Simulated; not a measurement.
**A Si vacancy in chalcopyrite ZnSiP2, 63 atoms, charge −4**

How high is the barrier for this jump? The start is relaxed, a band joins it to the far end, and PBEsol and HSE06 are the levels used.

Method: density functional theory, PAW datasets, plane waves.

### 1 The starting cell

63 atoms (16 Zn, 15 Si, 32 P); a = 10.705 Å, b = 10.705 Å, c = 10.445 Å, α = 90.00°, β = 90.00°, γ = 90.00°. All atoms were shaken off their sites by about 0.02 Å along each axis; atoms next to an added one may be pushed further to make room. Defect site 1: (0.500, 0.500, 0.500).

Steps to follow: (2) PBEsol relaxation at the single k point (¼, ¼, ¼), on 1 × NVIDIA GB300 Max-Q with 8 threads of Arm Neoverse-V2; (3) HSE06 single point at the single k point (¼, ¼, ¼), on 1 × NVIDIA GB300 Max-Q with 8 threads of Arm Neoverse-V2; (4) PBEsol band at the single k point (¼, ¼, ¼), on 1 × NVIDIA GB300 Max-Q with 8 threads of Arm Neoverse-V2; (5) HSE06 single point at the single k point (¼, ¼, ¼), on 1 × NVIDIA GB300 Max-Q with 8 threads of Arm Neoverse-V2.

### 2 Relaxing the atoms with PBEsol

in.yaml reads:

```yaml
crystal:
  lattice:
    - [10.704629, -0.000052, -0.000014]
    - [-0.000052, 10.704629, -0.000014]
    - [-0.000013, -0.000013, 10.445182]
  atoms:
    - { symbol: Zn, position: [0.002726, 0.995521, 0.000610] }
    - { symbol: Zn, position: [0.000227, 0.500697, 0.996645] }
    - { symbol: Zn, position: [0.496787, 0.996600, 0.002597] }
    - { symbol: Zn, position: [0.501918, 0.498239, 0.002318] }
    - { symbol: Zn, position: [0.999090, 0.248717, 0.249784] }
    - { symbol: Zn, position: [0.000760, 0.748515, 0.251845] }
    - { symbol: Zn, position: [0.498241, 0.248737, 0.248357] }
    - { symbol: Zn, position: [0.500468, 0.750516, 0.247865] }
    - { symbol: Zn, position: [0.245553, 0.000294, 0.748527] }
    - { symbol: Zn, position: [0.245346, 0.495569, 0.750979] }
    - { symbol: Zn, position: [0.750582, 0.000156, 0.749460] }
    - { symbol: Zn, position: [0.750258, 0.500012, 0.748876] }
    - { symbol: Zn, position: [0.249180, 0.250514, 0.500108] }
    - { symbol: Zn, position: [0.249595, 0.749942, 0.503408] }
    - { symbol: Zn, position: [0.750771, 0.251849, 0.498594] }
    - { symbol: Zn, position: [0.749731, 0.752723, 0.501612] }
    - { symbol: Si, position: [0.001632, 0.999164, 0.501837] }
    - { symbol: Si, position: [0.000002, 0.499818, 0.499404] }
    - { symbol: Si, position: [0.498629, 0.000973, 0.500499] }
    - { symbol: Si, position: [0.249967, 0.001155, 0.248992] }
    - { symbol: Si, position: [0.251641, 0.497116, 0.249852] }
    - { symbol: Si, position: [0.752330, 0.001321, 0.250217] }
    - { symbol: Si, position: [0.746317, 0.502171, 0.249680] }
    - { symbol: Si, position: [0.252879, 0.248302, 0.003723] }
    - { symbol: Si, position: [0.251575, 0.750836, 0.998258] }
    - { symbol: Si, position: [0.750265, 0.248848, 0.002892] }
    - { symbol: Si, position: [0.754346, 0.747857, 0.002147] }
    - { symbol: Si, position: [0.997099, 0.253072, 0.750439] }
    - { symbol: Si, position: [0.001525, 0.750358, 0.750623] }
    - { symbol: Si, position: [0.499682, 0.251480, 0.749818] }
    - { symbol: Si, position: [0.498890, 0.750796, 0.747018] }
    - { symbol: P, position: [0.131933, 0.124257, 0.123777] }
    - { symbol: P, position: [0.133583, 0.621285, 0.128344] }
    - { symbol: P, position: [0.632292, 0.126635, 0.125336] }
    - { symbol: P, position: [0.631975, 0.623241, 0.123438] }
    - { symbol: P, position: [0.118985, 0.126482, 0.629210] }
    - { symbol: P, position: [0.119469, 0.624908, 0.626029] }
    - { symbol: P, position: [0.616636, 0.125918, 0.623715] }
    - { symbol: P, position: [0.620128, 0.626119, 0.623590] }
    - { symbol: P, position: [0.368424, 0.376174, 0.126065] }
    - { symbol: P, position: [0.366407, 0.875760, 0.125553] }
    - { symbol: P, position: [0.868092, 0.376479, 0.124152] }
    - { symbol: P, position: [0.866465, 0.875838, 0.125599] }
    - { symbol: P, position: [0.377762, 0.116215, 0.378410] }
    - { symbol: P, position: [0.374431, 0.616811, 0.374094] }
    - { symbol: P, position: [0.877801, 0.118450, 0.369742] }
    - { symbol: P, position: [0.874940, 0.615119, 0.373905] }
    - { symbol: P, position: [0.125612, 0.382744, 0.374971] }
    - { symbol: P, position: [0.123587, 0.881254, 0.376224] }
    - { symbol: P, position: [0.624848, 0.378690, 0.372884] }
    - { symbol: P, position: [0.623957, 0.880872, 0.375796] }
    - { symbol: P, position: [0.125765, 0.367434, 0.879448] }
    - { symbol: P, position: [0.124376, 0.867829, 0.877020] }
    - { symbol: P, position: [0.625510, 0.366503, 0.876918] }
    - { symbol: P, position: [0.624908, 0.865274, 0.872048] }
    - { symbol: P, position: [0.382966, 0.374754, 0.622933] }
    - { symbol: P, position: [0.382782, 0.875616, 0.628728] }
    - { symbol: P, position: [0.879448, 0.372800, 0.626711] }
    - { symbol: P, position: [0.880540, 0.877479, 0.624862] }
    - { symbol: P, position: [0.375761, 0.132714, 0.875507] }
    - { symbol: P, position: [0.374410, 0.633562, 0.873221] }
    - { symbol: P, position: [0.874997, 0.133144, 0.874804] }
    - { symbol: P, position: [0.878649, 0.636091, 0.878249] }
  symmetry: { detect: false }
kpoints:
  mp_grid: { grid: [1, 1, 1], shift: [0.25, 0.25, 0.25] }
hamiltonian:
  xc: pbesol
total_charge: -4
scf:
  occupations: { method: fermi_dirac, width: 0.01 }
relax:
  f_tol: 0.03
  max_steps: 80
  escape_saddle: false
  adjacent_minimum: "off"
output:
  forces: true
  eigenvalues: true
  populations: true
  charged_corrections: { epsilon: 11 }
```

The run is started by

```sh
$ dft run in.yaml --threads 8 --pin off --max-ram 118750MiB --runs-dir r --events-out ev --progress --plain --backend cuda --devices 0,
```

The log of this run was not kept. Its report gave:

| item | value |
| --- | --- |
| plane waves | 23319 |
| k points | 1 |
| bands | 271 |
| electrons | 416 |
| SCF iterations of the last step | 6 |
| free energy (eV) | -85485.8551 |
| E at zero smearing (eV) | -85485.8551 |
| Fermi energy (eV) | 7.744 |
| largest force (eV/Å) | 0.011 on atom 24 |
| monopole term (eV) | 2.798 |

It took 6 s on 1 × NVIDIA GB300 Max-Q with 8 threads of Arm Neoverse-V2, shared host; peak host memory 1.9 GiB.

Recorded steps of the relaxation:

| accepted step | energy change (eV) | largest force component (eV/Å) | SCF cycles |
| --- | --- | --- | --- |
| 1 | 0.000 | 1.850 | 9 |
| 2 | -1.497 | 0.677 | 7 |
| 3 | -1.856 | 0.097 | 7 |
| 4 | -1.870 | 0.033 | 7 |
| 5 | -1.872 | 0.010 | 6 |

Largest shifts, less the median shift:

| atom | shift (Å) | dx | dy | dz |
| --- | --- | --- | --- | --- |
| P39 | 0.368 | -0.274 | -0.187 | -0.160 |
| P50 | 0.312 | -0.059 | 0.269 | 0.147 |
| P56 | 0.251 | 0.217 | 0.115 | -0.053 |
| P45 | 0.251 | 0.100 | -0.161 | 0.165 |
| Zn7 | 0.236 | 0.129 | 0.152 | 0.126 |
| Zn16 | 0.204 | -0.123 | -0.141 | 0.080 |
| Zn13 | 0.199 | 0.113 | 0.114 | 0.118 |
| Si21 | 0.193 | 0.025 | 0.175 | 0.076 |

Distances from the vacant site:

| atom | before (Å) | after (Å) | own shift (Å) |
| --- | --- | --- | --- |
| P39 | 2.268 | 1.909 | 0.371 |
| P45 | 2.258 | 2.016 | 0.250 |
| P56 | 2.240 | 2.021 | 0.252 |
| P50 | 2.288 | 2.025 | 0.309 |
| Zn12 | 3.733 | 3.570 | 0.186 |
| Zn7 | 3.761 | 3.570 | 0.233 |
| Zn8 | 3.759 | 3.590 | 0.191 |
| Zn10 | 3.782 | 3.616 | 0.186 |

At the single k point (¼, ¼, ¼) the filled levels end at 7.179 eV and the empty ones begin at 8.309 eV, a spacing of 1.13 eV. This point lies off Γ, so the spacing can exceed the gap by much.

### 3 HSE06 single point

in.yaml reads:

```yaml
crystal:
  lattice:
    - [10.704629, -0.000052, -0.000014]
    - [-0.000052, 10.704629, -0.000014]
    - [-0.000013, -0.000013, 10.445182]
  atoms:
    - { symbol: Zn, position: [0.000313, 0.000337, 0.001168] }
    - { symbol: Zn, position: [0.000235, 0.500964, 0.993664] }
    - { symbol: Zn, position: [0.500770, 0.998534, 0.007005] }
    - { symbol: Zn, position: [0.499670, 0.499615, 0.000619] }
    - { symbol: Zn, position: [0.001199, 0.251769, 0.253662] }
    - { symbol: Zn, position: [0.001197, 0.748642, 0.252121] }
    - { symbol: Zn, position: [0.510370, 0.262743, 0.259989] }
    - { symbol: Zn, position: [0.492505, 0.737847, 0.257863] }
    - { symbol: Zn, position: [0.252092, 0.999844, 0.749369] }
    - { symbol: Zn, position: [0.260860, 0.491328, 0.744361] }
    - { symbol: Zn, position: [0.748114, 0.997810, 0.749070] }
    - { symbol: Zn, position: [0.736090, 0.506741, 0.741259] }
    - { symbol: Zn, position: [0.259788, 0.260960, 0.511005] }
    - { symbol: Zn, position: [0.255341, 0.742825, 0.493285] }
    - { symbol: Zn, position: [0.741416, 0.258308, 0.492767] }
    - { symbol: Zn, position: [0.738306, 0.739356, 0.508863] }
    - { symbol: Si, position: [0.000171, 0.000305, 0.501003] }
    - { symbol: Si, position: [0.000111, 0.500189, 0.499934] }
    - { symbol: Si, position: [0.500488, 0.999952, 0.499837] }
    - { symbol: Si, position: [0.253092, 0.002282, 0.252999] }
    - { symbol: Si, position: [0.254054, 0.513331, 0.256721] }
    - { symbol: Si, position: [0.748934, 0.999753, 0.251526] }
    - { symbol: Si, position: [0.749716, 0.490535, 0.252668] }
    - { symbol: Si, position: [0.252676, 0.251743, 0.002999] }
    - { symbol: Si, position: [0.250675, 0.749531, 0.998443] }
    - { symbol: Si, position: [0.750579, 0.250708, 0.998890] }
    - { symbol: Si, position: [0.749024, 0.749093, 0.999513] }
    - { symbol: Si, position: [0.000279, 0.251617, 0.748178] }
    - { symbol: Si, position: [0.999063, 0.748408, 0.747563] }
    - { symbol: Si, position: [0.489883, 0.251151, 0.747202] }
    - { symbol: Si, position: [0.510163, 0.743545, 0.741937] }
    - { symbol: P, position: [0.133257, 0.125484, 0.127048] }
    - { symbol: P, position: [0.129877, 0.624822, 0.120869] }
    - { symbol: P, position: [0.632899, 0.127488, 0.127857] }
    - { symbol: P, position: [0.635221, 0.622559, 0.126861] }
    - { symbol: P, position: [0.119027, 0.126498, 0.623183] }
    - { symbol: P, position: [0.119689, 0.622617, 0.626088] }
    - { symbol: P, position: [0.616057, 0.125754, 0.625511] }
    - { symbol: P, position: [0.594587, 0.608464, 0.607899] }
    - { symbol: P, position: [0.366301, 0.377663, 0.129979] }
    - { symbol: P, position: [0.366974, 0.871967, 0.128311] }
    - { symbol: P, position: [0.872281, 0.374335, 0.120552] }
    - { symbol: P, position: [0.867142, 0.873927, 0.125754] }
    - { symbol: P, position: [0.377062, 0.122208, 0.376307] }
    - { symbol: P, position: [0.383786, 0.601587, 0.389485] }
    - { symbol: P, position: [0.872893, 0.117991, 0.377289] }
    - { symbol: P, position: [0.873303, 0.616581, 0.374899] }
    - { symbol: P, position: [0.128203, 0.384840, 0.376205] }
    - { symbol: P, position: [0.126402, 0.883812, 0.376234] }
    - { symbol: P, position: [0.619410, 0.403671, 0.386583] }
    - { symbol: P, position: [0.623305, 0.879413, 0.374176] }
    - { symbol: P, position: [0.127400, 0.366701, 0.873073] }
    - { symbol: P, position: [0.123665, 0.867130, 0.872954] }
    - { symbol: P, position: [0.622555, 0.364145, 0.872935] }
    - { symbol: P, position: [0.622248, 0.867737, 0.877025] }
    - { symbol: P, position: [0.403265, 0.385342, 0.617431] }
    - { symbol: P, position: [0.383772, 0.872984, 0.624632] }
    - { symbol: P, position: [0.879624, 0.375900, 0.625175] }
    - { symbol: P, position: [0.880015, 0.871674, 0.621181] }
    - { symbol: P, position: [0.375298, 0.128717, 0.881019] }
    - { symbol: P, position: [0.376742, 0.633992, 0.872585] }
    - { symbol: P, position: [0.875005, 0.131571, 0.873197] }
    - { symbol: P, position: [0.871012, 0.630980, 0.870486] }
  symmetry: { detect: false }
kpoints:
  mp_grid: { grid: [1, 1, 1], shift: [0.25, 0.25, 0.25] }
hamiltonian:
  xc: hse06
total_charge: -4
scf:
  occupations: { method: fermi_dirac, width: 0.01 }
output:
  forces: true
  eigenvalues: true
  populations: true
  charged_corrections: { epsilon: 11 }
  eigenstates: { kpoints: [[0.25, 0.25, 0.25]], e_range: [-6.0, 6.0], localisation: true }
```

The run is started by

```sh
$ dft run in.yaml --threads 8 --pin off --max-ram 118750MiB --runs-dir r --events-out ev --progress --plain --backend cuda --devices 0,
```

The log of this run was not kept. Its report gave:

| item | value |
| --- | --- |
| plane waves | 23319 |
| k points | 1 |
| bands | 271 |
| electrons | 416 |
| SCF iterations | 26 |
| outer exchange loops | 3 |
| free energy (eV) | -86835.0323 |
| E at zero smearing (eV) | -86835.0323 |
| Fermi energy (eV) | 7.823 |
| largest force (eV/Å) | 0.419 on atom 39 |
| monopole term (eV) | 2.798 |

Wall time 26 s (1 × NVIDIA GB300 Max-Q with 8 threads of Arm Neoverse-V2, shared host); peak host memory 3.7 GiB.

At the single k point (¼, ¼, ¼) the filled levels end at 6.912 eV and the empty ones begin at 8.735 eV, a spacing of 1.82 eV. This point lies off Γ, so the spacing can exceed the gap by much.

Frontier states and how far they spread:

| level (eV) | spin | filling | atoms sharing it | main element | its share | largest atom |
| --- | --- | --- | --- | --- | --- | --- |
| -0.36 | both | 2.00 | 9.2 | P | 0.69 | P39 (0.29) |
| -0.05 | both | 2.00 | 11.6 | P | 0.73 | P56 (0.21) |
| 0.00 | both | 2.00 | 11.1 | P | 0.73 | P45 (0.24) |
| 1.82 | both | 0.00 | 55.8 | P | 0.44 | – |
| 1.85 | both | 0.00 | 55.6 | P | 0.46 | – |
| 1.90 | both | 0.00 | 54.9 | P | 0.45 | – |
| 2.25 | both | 0.00 | 52.0 | P | 0.47 | – |
| 2.30 | both | 0.00 | 51.2 | P | 0.48 | – |

The largest force by HSE06 is 0.42 eV/Å, on P39: the geometry is not this level's minimum.

(Continued in part 2 of 2.)
